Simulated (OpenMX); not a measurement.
Runs of OpenMX 3.8.5 on CuF. It takes space group P4/mmm (No. 123, tetragonal). The conventional cell has a = 2.471 Å, b = 2.471 Å, c = 3.417 Å, α = 90.00°, β = 90.00°, γ = 90.00°. Around Cu (site symmetry 4/mmm) lie 8 F at 2.44 Å and 4 Cu at 2.47 Å. Around F (site symmetry 4/mmm) lie 8 Cu at 2.44 Å and 4 F at 2.47 Å. The cell was built by a generator and needn't be a form met in nature.

```tsv
level	gap on the mesh (eV)	pressure (GPa)	largest force (eV/Å)
PBE+D3(BJ)	none	2.5	0.06
PBE+D4	none	(a)	0.06
PBE+D3	none	3.2	0.06
PBE	none	6.4	0.06
```

Alike in all rows: task single point; potentials or basis OpenMX 2013 PBE set, Cu6.0H-s3p2d2, F6.0-s2p2d1, grid cutoff 500 Ry; no spin polarisation; cell as given; k mesh 9 × 9 × 7; smearing fermi-dirac 0.05 eV.

Estimate the missing entries.

(a) 3.1.

Caveats: the basis of atomic orbitals isn't converged, which shifts pressures, moduli and gaps; the run has no spin polarisation; semilocal functionals often make such compounds metallic where correlation or magnetic order opens a gap, which also shifts bond lengths; pairwise dispersion overbinds metals, which lowers pressure and volume (some runs).

A gap of «none» marks a metal or a gap under the smearing width.

Wall times with 2 atoms in the input: PBE single point, 59 s; PBE+D3 single point, 60 s; PBE+D4 single point, 61 s; PBE+D3(BJ) single point, 62 s. They ran on one thread of Arm Neoverse V2. The times give a sense of scale, and aren't a controlled comparison. The hosts were shared with other jobs, which can slow a run.
